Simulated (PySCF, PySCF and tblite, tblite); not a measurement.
# C₁₃H₆ClF₃OS₃: conformers and averaged spectra, part 3 of 4

PySCF and tblite. Atoms count from 0. The steps go on from the part before.

## (9) Shieldings, conformer 2: WP04/6-31G*

The job: settings as JSON, then the geometry in Å.

```
{"job": {"xc": "WP04", "basis": "6-31G*", "kind": "nmr", "pop": false}, "charge": 0, "multiplicity": 1}
C      4.848589     0.987407     0.860856
O      4.975576    -0.250672     0.198135
C      3.833449    -0.839186    -0.226658
C      2.507726    -0.371381    -0.084043
C      1.566338    -1.209252    -0.628487
C      0.155006    -1.028950    -0.653701
C     -0.794351    -1.859881    -1.198193
C     -2.086542    -1.356240    -1.036661
F     -3.173313    -1.998003    -1.490007
C     -2.173289    -0.146701    -0.376510
C     -3.350719     0.595781    -0.075654
S     -4.923077     0.002223    -0.551031
C     -5.667924     1.395293     0.147077
F     -6.988920     1.530408     0.096619
C     -4.793957     2.266819     0.710111
C     -3.467646     1.802130     0.578849
Cl    -2.124469     2.672914     1.185687
S     -0.575417     0.381916     0.060415
S      2.297695    -2.618608    -1.342878
C      3.858746    -2.041850    -0.888555
F      4.944537    -2.756287    -1.186961
H      4.397093     1.743102     0.210870
H      5.863263     1.287315     1.115345
H      4.256489     0.891427     1.776051
H      2.235964     0.548423     0.400496
H     -0.571153    -2.787985    -1.690693
H     -5.069591     3.186263     1.190071
```

The program printed:

```text
coarse grid: 28680 points
cycle   1  E = -2562.2063328263  dE =  4.277e+00  |g| = 1.366e+00  |ddm| = 6.609e+00
cycle   2  E = -2561.5850181344  dE =  6.213e-01  |g| = 2.270e+00  |ddm| = 3.098e+00
cycle   3  E = -2562.5161499078  dE = -9.311e-01  |g| = 3.554e-01  |ddm| = 2.238e+00
cycle   4  E = -2562.5417913067  dE = -2.564e-02  |g| = 1.614e-01  |ddm| = 5.354e-01
cycle   5  E = -2562.5471841479  dE = -5.393e-03  |g| = 7.765e-02  |ddm| = 2.681e-01
cycle   6  E = -2562.5487257701  dE = -1.542e-03  |g| = 2.793e-02  |ddm| = 1.132e-01
cycle   7  E = -2562.5489217883  dE = -1.960e-04  |g| = 6.706e-03  |ddm| = 3.591e-02
cycle   8  E = -2562.5489310884  dE = -9.300e-06  |g| = 3.215e-03  |ddm| = 1.119e-02
cycle   9  E = -2562.5489338566  dE = -2.768e-06  |g| = 7.873e-04  |ddm| = 4.455e-03
final grid: 270944 points
cycle  10  E = -2562.3043002681  dE = -6.001e-05  |g| = 1.509e-02  |ddm| = 6.501e-02
cycle  11  E = -2562.3041988618  dE =  1.014e-04  |g| = 2.568e-02  |ddm| = 4.089e-02
cycle  12  E = -2562.3043525827  dE = -1.537e-04  |g| = 2.953e-03  |ddm| = 2.922e-02
cycle  13  E = -2562.3043546246  dE = -2.042e-06  |g| = 1.165e-03  |ddm| = 4.390e-03
cycle  14  E = -2562.3043549704  dE = -3.458e-07  |g| = 3.198e-04  |ddm| = 1.587e-03
cycle  15  E = -2562.3043549946  dE = -2.425e-08  |g| = 1.056e-04  |ddm| = 4.201e-04
cycle  16  E = -2562.3043549969  dE = -2.256e-09  |g| = 5.337e-05  |ddm| = 1.690e-04
cycle  17  E = -2562.3043549976  dE = -7.731e-10  |g| = 1.300e-05  |ddm| = 7.638e-05
converged SCF energy = -2562.3043549976

GIAO shielding tensors (ppm)
atom      isotropic    diamagn.    paramagn.     s11        s22        s33       span
  0 C      130.448     249.274    -118.825    106.740    107.409    177.196     70.456
  1 O      255.733     379.585    -123.853    178.646    286.047    302.504    123.858
  2 C       54.526     258.248    -203.722     10.354     50.807    102.417     92.063
  3 C       83.823     271.009    -187.186     23.037     71.642    156.790    133.753
  4 C       64.555     260.842    -196.287      1.998     55.215    136.451    134.453
  5 C       53.513     269.607    -216.093    -10.849     34.537    136.853    147.702
  6 C       83.846     264.630    -180.784     32.743     69.376    149.420    116.676
  7 C       40.362     260.093    -219.731      1.997     45.961     73.129     71.132
  8 F      320.756     471.616    -150.860    229.073    324.885    408.309    179.236
  9 C       70.149     273.731    -203.582     24.358     53.377    132.711    108.353
 10 C       65.705     258.992    -193.287      6.224     62.123    128.769    122.545
 11 S      324.498    1058.367    -733.869    218.637    370.948    383.909    165.272
 12 C       24.270     272.508    -248.238    -38.514     41.343     69.981    108.495
 13 F      312.192     460.363    -148.171    239.579    296.717    400.281    160.703
 14 C       83.189     256.660    -173.471     31.365     75.461    142.742    111.377
 15 C       69.012     265.477    -196.465     22.760     75.725    108.552     85.792
 16 Cl     734.769    1155.698    -420.929    530.497    738.106    935.704    405.207
 17 S      342.465    1069.612    -727.148    215.662    396.025    415.707    200.045
 18 S      362.036    1060.644    -698.608    229.157    426.230    430.721    201.564
 19 C       37.265     269.808    -232.543      5.043     36.856     69.896     64.853
 20 F      327.831     460.364    -132.533    274.610    299.579    409.303    134.694
 21 H       29.014      32.029      -3.015     25.420     27.677     33.944      8.524
 22 H       28.714      27.121       1.593     24.332     27.454     34.356     10.024
 23 H       29.008      32.302      -3.294     25.392     27.699     33.934      8.542
 24 H       26.478      42.797     -16.318     20.620     26.072     32.744     12.125
 25 H       26.571      31.651      -5.080     21.406     27.543     30.763      9.357
 26 H       26.821      26.172       0.648     22.635     28.672     29.155      6.520
```

Run time: 3.1 min. Hardware: 1 thread of Arm Neoverse V1, shared host; peak memory 2.1 GiB.

This run: HOMO -6.69 eV, LUMO -3.94 eV; dipole 2.31 D.

## (10) Single-point energy, conformer 2: B3LYP/6-31G*

The job, as its differences from that of step 9:

```diff
@@ -1,2 +1,2 @@
-{"job": {"xc": "WP04", "basis": "6-31G*", "kind": "nmr", "pop": false}, "charge": 0, "multiplicity": 1}
+{"job": {"xc": "B3LYP", "basis": "6-31G*", "kind": "sp"}, "charge": 0, "multiplicity": 1}
 C      4.848589     0.987407     0.860856
```

The program printed:

```text
coarse grid: 28680 points
cycle   1  E = -2528.3839936656  dE =  4.554e+00  |g| = 9.653e-01  |ddm| = 6.387e+00
cycle   2  E = -2528.1289196754  dE =  2.551e-01  |g| = 1.511e+00  |ddm| = 2.167e+00
cycle   3  E = -2528.5514443974  dE = -4.225e-01  |g| = 2.033e-01  |ddm| = 1.470e+00
cycle   4  E = -2528.5591792268  dE = -7.735e-03  |g| = 1.063e-01  |ddm| = 3.327e-01
cycle   5  E = -2528.5618334320  dE = -2.654e-03  |g| = 3.620e-02  |ddm| = 1.555e-01
cycle   6  E = -2528.5621475931  dE = -3.142e-04  |g| = 1.336e-02  |ddm| = 5.416e-02
cycle   7  E = -2528.5621912201  dE = -4.363e-05  |g| = 3.588e-03  |ddm| = 1.792e-02
cycle   8  E = -2528.5621940433  dE = -2.823e-06  |g| = 1.495e-03  |ddm| = 5.858e-03
final grid: 270944 points
cycle   9  E = -2528.3765907562  dE = -3.066e-05  |g| = 1.119e-02  |ddm| = 4.813e-02
cycle  10  E = -2528.3765363948  dE =  5.436e-05  |g| = 1.906e-02  |ddm| = 3.099e-02
cycle  11  E = -2528.3766173764  dE = -8.098e-05  |g| = 2.733e-03  |ddm| = 2.289e-02
cycle  12  E = -2528.3766193596  dE = -1.983e-06  |g| = 6.869e-04  |ddm| = 3.896e-03
cycle  13  E = -2528.3766194745  dE = -1.149e-07  |g| = 1.936e-04  |ddm| = 9.961e-04
cycle  14  E = -2528.3766194819  dE = -7.396e-09  |g| = 8.532e-05  |ddm| = 2.849e-04
cycle  15  E = -2528.3766194836  dE = -1.728e-09  |g| = 3.386e-05  |ddm| = 1.294e-04
cycle  16  E = -2528.3766194839  dE = -3.029e-10  |g| = 6.412e-06  |ddm| = 4.220e-05
converged SCF energy = -2528.3766194839
```

Wall time 86 s (1 thread of Arm Neoverse V1, shared host); peak memory 1.6 GiB.

Key values: HOMO -5.12 eV, LUMO -1.91 eV; dipole 2.09 D.

## (11) Shieldings, conformer 3: WP04/6-31G*

The job: settings as JSON, then the geometry in Å.

```
{"job": {"xc": "WP04", "basis": "6-31G*", "kind": "nmr", "pop": false}, "charge": 0, "multiplicity": 1}
C     -6.134689     0.043718     0.597367
O     -4.856821     0.133708     1.193283
C     -3.777671    -0.060257     0.404716
C     -2.478236     0.035554     0.962597
C     -1.467519    -0.179640     0.063333
C     -0.061052    -0.152609     0.301264
C      0.588158     0.080350     1.491440
C      1.976007     0.035191     1.346966
F      2.813714     0.234830     2.376065
C      2.431292    -0.227725     0.070083
C      3.783307    -0.325513    -0.367621
S      5.102807    -0.109718     0.756027
C      6.239272    -0.365090    -0.518995
F      7.541697    -0.318344    -0.259027
C      5.671135    -0.601686    -1.727850
C      4.262723    -0.578402    -1.634037
Cl     3.244856    -0.842150    -2.985576
S      1.069910    -0.428120    -0.990585
S     -2.094324    -0.512338    -1.526061
C     -3.712612    -0.352530    -0.931661
F     -4.729089    -0.521002    -1.792497
H     -6.260312     0.789156    -0.192397
H     -6.845128     0.238966     1.397943
H     -6.313554    -0.952480     0.184138
H     -2.329309     0.259907     2.001211
H      0.100493     0.275171     2.427181
H      6.215050    -0.782008    -2.635143
```

The program printed:

```text
coarse grid: 28680 points
cycle   1  E = -2562.2031677622  dE =  4.267e+00  |g| = 1.371e+00  |ddm| = 6.588e+00
cycle   2  E = -2561.4330977421  dE =  7.701e-01  |g| = 2.393e+00  |ddm| = 3.187e+00
cycle   3  E = -2562.4949615909  dE = -1.062e+00  |g| = 4.513e-01  |ddm| = 2.489e+00
cycle   4  E = -2562.5402662517  dE = -4.530e-02  |g| = 1.793e-01  |ddm| = 6.604e-01
cycle   5  E = -2562.5464788778  dE = -6.213e-03  |g| = 8.590e-02  |ddm| = 2.813e-01
cycle   6  E = -2562.5481976913  dE = -1.719e-03  |g| = 3.680e-02  |ddm| = 1.298e-01
cycle   7  E = -2562.5485447504  dE = -3.471e-04  |g| = 9.106e-03  |ddm| = 4.783e-02
cycle   8  E = -2562.5485642700  dE = -1.952e-05  |g| = 3.437e-03  |ddm| = 1.390e-02
cycle   9  E = -2562.5485672269  dE = -2.957e-06  |g| = 9.814e-04  |ddm| = 4.704e-03
final grid: 270944 points
cycle  10  E = -2562.3039805797  dE = -6.815e-05  |g| = 1.513e-02  |ddm| = 6.832e-02
cycle  11  E = -2562.3038700526  dE =  1.105e-04  |g| = 2.634e-02  |ddm| = 4.055e-02
cycle  12  E = -2562.3040331766  dE = -1.631e-04  |g| = 2.840e-03  |ddm| = 3.001e-02
cycle  13  E = -2562.3040352167  dE = -2.040e-06  |g| = 1.004e-03  |ddm| = 4.265e-03
cycle  14  E = -2562.3040354561  dE = -2.394e-07  |g| = 3.247e-04  |ddm| = 1.405e-03
cycle  15  E = -2562.3040354809  dE = -2.479e-08  |g| = 1.307e-04  |ddm| = 4.798e-04
cycle  16  E = -2562.3040354847  dE = -3.841e-09  |g| = 5.449e-05  |ddm| = 1.868e-04
cycle  17  E = -2562.3040354855  dE = -7.676e-10  |g| = 1.348e-05  |ddm| = 7.155e-05
converged SCF energy = -2562.3040354855

GIAO shielding tensors (ppm)
atom      isotropic    diamagn.    paramagn.     s11        s22        s33       span
  0 C      129.562     236.719    -107.157    106.366    106.557    175.761     69.395
  1 O      243.054     390.723    -147.668    148.437    289.599    291.127    142.690
  2 C       56.251     262.769    -206.518     11.737     51.815    105.200     93.463
  3 C       78.793     265.821    -187.028     23.409     65.432    147.539    124.130
  4 C       64.074     262.973    -198.899     -0.824     56.194    136.853    137.678
  5 C       54.109     266.041    -211.932    -11.270     36.176    137.422    148.691
  6 C       83.033     266.533    -183.500     30.875     65.231    152.993    122.118
  7 C       39.970     260.027    -220.057      1.389     45.940     72.580     71.191
  8 F      321.210     472.675    -151.465    229.889    326.590    407.150    177.262
  9 C       70.322     273.459    -203.136     25.696     52.802    132.470    106.774
 10 C       65.725     258.551    -192.826      6.132     62.276    128.767    122.635
 11 S      325.123    1059.230    -734.107    219.220    371.774    384.374    165.154
 12 C       24.304     273.633    -249.329    -38.374     41.325     69.960    108.334
 13 F      312.433     459.238    -146.806    239.901    297.000    400.397    160.496
 14 C       83.122     255.223    -172.101     31.357     75.227    142.782    111.425
 15 C       68.434     264.654    -196.221     21.890     74.767    108.645     86.755
 16 Cl     731.076    1153.541    -422.465    525.909    737.011    930.310    404.401
 17 S      339.112    1066.635    -727.523    219.464    385.834    412.038    192.574
 18 S      364.746    1063.913    -699.168    241.113    401.717    451.407    210.294
 19 C       39.636     272.863    -233.226     10.752     39.902     68.254     57.502
 20 F      341.806     468.734    -126.928    299.141    325.221    401.057    101.916
 21 H       28.617      25.540       3.077     24.833     27.561     33.457      8.624
 22 H       28.912      24.457       4.455     24.755     27.401     34.579      9.824
 23 H       28.603      24.910       3.693     24.799     27.556     33.453      8.654
 24 H       26.479      36.804     -10.325     21.853     27.029     30.555      8.703
 25 H       26.297      35.993      -9.696     21.504     27.645     29.741      8.237
 26 H       26.823      23.905       2.918     22.644     28.680     29.145      6.501
```

It took 3.1 min on 1 thread of Arm Neoverse V1, shared host; peak memory 2.1 GiB.

Key values: HOMO -6.73 eV, LUMO -3.89 eV; dipole 2.11 D.

## (12) Single-point energy, conformer 3: B3LYP/6-31G*

The job, as its differences from that of step 11:

```diff
@@ -1,2 +1,2 @@
-{"job": {"xc": "WP04", "basis": "6-31G*", "kind": "nmr", "pop": false}, "charge": 0, "multiplicity": 1}
+{"job": {"xc": "B3LYP", "basis": "6-31G*", "kind": "sp"}, "charge": 0, "multiplicity": 1}
 C     -6.134689     0.043718     0.597367
```

The program printed:

```text
coarse grid: 28680 points
cycle   1  E = -2528.3808735784  dE =  4.543e+00  |g| = 9.731e-01  |ddm| = 6.368e+00
cycle   2  E = -2528.0611664456  dE =  3.197e-01  |g| = 1.593e+00  |ddm| = 2.237e+00
cycle   3  E = -2528.5464669361  dE = -4.853e-01  |g| = 2.459e-01  |ddm| = 1.634e+00
cycle   4  E = -2528.5592472970  dE = -1.278e-02  |g| = 1.119e-01  |ddm| = 3.887e-01
cycle   5  E = -2528.5619921447  dE = -2.745e-03  |g| = 3.694e-02  |ddm| = 1.544e-01
cycle   6  E = -2528.5622885967  dE = -2.965e-04  |g| = 1.698e-02  |ddm| = 5.888e-02
cycle   7  E = -2528.5623610577  dE = -7.246e-05  |g| = 4.258e-03  |ddm| = 2.251e-02
cycle   8  E = -2528.5623652435  dE = -4.186e-06  |g| = 1.500e-03  |ddm| = 6.387e-03
final grid: 270944 points
cycle   9  E = -2528.3767496231  dE = -3.493e-05  |g| = 1.110e-02  |ddm| = 4.965e-02
cycle  10  E = -2528.3766952968  dE =  5.433e-05  |g| = 1.894e-02  |ddm| = 2.995e-02
cycle  11  E = -2528.3767761594  dE = -8.086e-05  |g| = 2.681e-03  |ddm| = 2.244e-02
cycle  12  E = -2528.3767779970  dE = -1.838e-06  |g| = 7.657e-04  |ddm| = 3.774e-03
cycle  13  E = -2528.3767781418  dE = -1.448e-07  |g| = 1.930e-04  |ddm| = 1.089e-03
cycle  14  E = -2528.3767781495  dE = -7.694e-09  |g| = 8.387e-05  |ddm| = 2.696e-04
cycle  15  E = -2528.3767781510  dE = -1.557e-09  |g| = 3.693e-05  |ddm| = 1.337e-04
cycle  16  E = -2528.3767781514  dE = -3.738e-10  |g| = 7.639e-06  |ddm| = 4.767e-05
converged SCF energy = -2528.3767781514
```

It took 86 s on 1 thread of Arm Neoverse V1, shared host; peak memory 1.6 GiB.

Key values: HOMO -5.17 eV, LUMO -1.87 eV; dipole 1.97 D.

## (13) Shieldings, conformer 4: WP04/6-31G*

The job: settings as JSON, then the geometry in Å.

```
{"job": {"xc": "WP04", "basis": "6-31G*", "kind": "nmr", "pop": false}, "charge": 0, "multiplicity": 1}
C      5.389587     1.337374    -0.698599
O      5.167785     0.487428     0.403734
C      3.892371     0.093722     0.631673
C      2.731851     0.438854    -0.096214
C      1.582085    -0.133537     0.394097
C      0.256688     0.008775    -0.111302
C     -0.162493     0.770045    -1.178625
C     -1.538030     0.663300    -1.390299
F     -2.166248     1.320026    -2.377959
C     -2.210558    -0.164412    -0.513430
C     -3.603202    -0.462665    -0.494330
S     -4.680587     0.228349    -1.682756
C     -6.015452    -0.598782    -0.963944
F     -7.232627    -0.455834    -1.477842
C     -5.683135    -1.355611     0.111572
C     -4.298782    -1.273243     0.375624
Cl    -3.556195    -2.113303     1.669978
S     -1.076986    -0.834180     0.621282
S      1.906702    -1.124513     1.786452
C      3.585115    -0.744934     1.674425
F      4.445583    -1.256340     2.555727
H      4.852057     2.284104    -0.587577
H      5.097196     0.857729    -1.637812
H      6.460779     1.528955    -0.708493
H      2.735318     1.084563    -0.953346
H      0.476716     1.380606    -1.786979
H     -6.375433    -1.940054     0.686599
```

The program printed:

```text
coarse grid: 28680 points
cycle   1  E = -2562.2020438549  dE =  4.278e+00  |g| = 1.369e+00  |ddm| = 6.593e+00
cycle   2  E = -2561.5555380699  dE =  6.465e-01  |g| = 2.291e+00  |ddm| = 3.108e+00
cycle   3  E = -2562.5109462561  dE = -9.554e-01  |g| = 3.621e-01  |ddm| = 2.279e+00
cycle   4  E = -2562.5384230627  dE = -2.748e-02  |g| = 1.687e-01  |ddm| = 5.689e-01
cycle   5  E = -2562.5444722697  dE = -6.049e-03  |g| = 7.989e-02  |ddm| = 2.774e-01
cycle   6  E = -2562.5460875340  dE = -1.615e-03  |g| = 3.002e-02  |ddm| = 1.167e-01
cycle   7  E = -2562.5463102904  dE = -2.228e-04  |g| = 7.196e-03  |ddm| = 3.742e-02
cycle   8  E = -2562.5463210916  dE = -1.080e-05  |g| = 3.364e-03  |ddm| = 1.162e-02
cycle   9  E = -2562.5463240637  dE = -2.972e-06  |g| = 8.488e-04  |ddm| = 4.650e-03
final grid: 270944 points
cycle  10  E = -2562.3024738054  dE = -6.684e-05  |g| = 1.529e-02  |ddm| = 6.744e-02
cycle  11  E = -2562.3023600738  dE =  1.137e-04  |g| = 2.675e-02  |ddm| = 4.108e-02
cycle  12  E = -2562.3025259856  dE = -1.659e-04  |g| = 3.203e-03  |ddm| = 3.063e-02
cycle  13  E = -2562.3025286080  dE = -2.622e-06  |g| = 1.201e-03  |ddm| = 4.834e-03
cycle  14  E = -2562.3025289562  dE = -3.482e-07  |g| = 3.730e-04  |ddm| = 1.700e-03
cycle  15  E = -2562.3025289899  dE = -3.371e-08  |g| = 1.362e-04  |ddm| = 5.241e-04
cycle  16  E = -2562.3025289941  dE = -4.183e-09  |g| = 4.925e-05  |ddm| = 1.830e-04
cycle  17  E = -2562.3025289947  dE = -6.430e-10  |g| = 1.177e-05  |ddm| = 6.745e-05
converged SCF energy = -2562.3025289947

GIAO shielding tensors (ppm)
atom      isotropic    diamagn.    paramagn.     s11        s22        s33       span
  0 C      130.544     245.009    -114.465    106.554    107.752    177.326     70.772
  1 O      256.160     379.513    -123.353    179.505    286.720    302.255    122.750
  2 C       54.240     261.384    -207.144     10.272     50.165    102.282     92.010
  3 C       84.086     267.993    -183.907     23.329     70.769    158.160    134.831
  4 C       64.755     262.671    -197.916      1.449     56.436    136.380    134.931
  5 C       53.930     266.604    -212.674    -10.647     35.121    137.317    147.964
  6 C       84.001     266.967    -182.966     32.576     66.680    152.748    120.172
  7 C       39.997     259.708    -219.711      1.274     46.196     72.521     71.247
  8 F      321.544     473.486    -151.942    230.365    327.107    407.159    176.794
  9 C       70.857     272.977    -202.120     26.060     54.182    132.329    106.269
 10 C       65.751     259.092    -193.341      6.144     62.397    128.711    122.567
 11 S      325.407    1059.654    -734.247    219.377    372.624    384.219    164.842
 12 C       24.415     273.352    -248.936    -38.185     41.480     69.951    108.137
 13 F      312.539     459.759    -147.220    240.120    297.119    400.378    160.258
 14 C       83.101     255.344    -172.243     31.348     75.182    142.772    111.424
 15 C       68.486     264.471    -195.985     22.020     74.812    108.625     86.605
 16 Cl     731.220    1153.098    -421.878    526.177    736.807    930.677    404.500
 17 S      339.906    1066.309    -726.403    220.372    384.420    414.926    194.554
 18 S      362.281    1063.246    -700.965    233.353    421.963    431.528    198.175
 19 C       37.928     270.140    -232.212      7.456     36.416     69.912     62.457
 20 F      328.505     463.350    -134.845    275.016    301.412    409.088    134.072
 21 H       28.997      29.724      -0.727     25.436     27.401     34.153      8.717
 22 H       29.006      29.461      -0.454     25.487     27.388     34.145      8.658
 23 H       28.701      25.356       3.345     24.363     27.325     34.415     10.052
 24 H       26.419      39.610     -13.191     21.197     26.212     31.848     10.651
 25 H       26.359      36.660     -10.302     21.513     27.718     29.845      8.331
 26 H       26.824      23.882       2.942     22.646     28.693     29.133      6.487
```

Wall time 3 min (1 thread of Arm Neoverse V1, shared host); peak memory 2.1 GiB.

In short: HOMO -6.68 eV, LUMO -3.93 eV; dipole 2.48 D.

## (14) Single-point energy, conformer 4: B3LYP/6-31G*

The job, as its differences from that of step 13:

```diff
@@ -1,2 +1,2 @@
-{"job": {"xc": "WP04", "basis": "6-31G*", "kind": "nmr", "pop": false}, "charge": 0, "multiplicity": 1}
+{"job": {"xc": "B3LYP", "basis": "6-31G*", "kind": "sp"}, "charge": 0, "multiplicity": 1}
 C      5.389587     1.337374    -0.698599
```

The program printed:

```text
coarse grid: 28680 points
cycle   1  E = -2528.3803467570  dE =  4.554e+00  |g| = 9.686e-01  |ddm| = 6.368e+00
cycle   2  E = -2528.1159636025  dE =  2.644e-01  |g| = 1.523e+00  |ddm| = 2.176e+00
cycle   3  E = -2528.5486617557  dE = -4.327e-01  |g| = 2.048e-01  |ddm| = 1.491e+00
cycle   4  E = -2528.5567291409  dE = -8.067e-03  |g| = 1.092e-01  |ddm| = 3.490e-01
cycle   5  E = -2528.5595892345  dE = -2.860e-03  |g| = 3.663e-02  |ddm| = 1.606e-01
cycle   6  E = -2528.5599081819  dE = -3.189e-04  |g| = 1.427e-02  |ddm| = 5.527e-02
cycle   7  E = -2528.5599574419  dE = -4.926e-05  |g| = 3.744e-03  |ddm| = 1.853e-02
cycle   8  E = -2528.5599604760  dE = -3.034e-06  |g| = 1.579e-03  |ddm| = 5.922e-03
final grid: 270944 points
cycle   9  E = -2528.3748181605  dE = -3.482e-05  |g| = 1.135e-02  |ddm| = 5.034e-02
cycle  10  E = -2528.3747606966  dE =  5.746e-05  |g| = 1.954e-02  |ddm| = 3.079e-02
cycle  11  E = -2528.3748451863  dE = -8.449e-05  |g| = 2.733e-03  |ddm| = 2.311e-02
cycle  12  E = -2528.3748471421  dE = -1.956e-06  |g| = 7.441e-04  |ddm| = 3.879e-03
cycle  13  E = -2528.3748472796  dE = -1.375e-07  |g| = 1.957e-04  |ddm| = 1.094e-03
cycle  14  E = -2528.3748472875  dE = -7.863e-09  |g| = 8.777e-05  |ddm| = 2.843e-04
cycle  15  E = -2528.3748472892  dE = -1.709e-09  |g| = 3.866e-05  |ddm| = 1.363e-04
cycle  16  E = -2528.3748472896  dE = -3.956e-10  |g| = 9.087e-06  |ddm| = 4.937e-05
converged SCF energy = -2528.3748472896
```

It took 85 s on 1 thread of Arm Neoverse V1, shared host; peak memory 1.6 GiB.

This run: HOMO -5.10 eV, LUMO -1.90 eV; dipole 2.49 D.

(Part 3 of 4 ends here.)
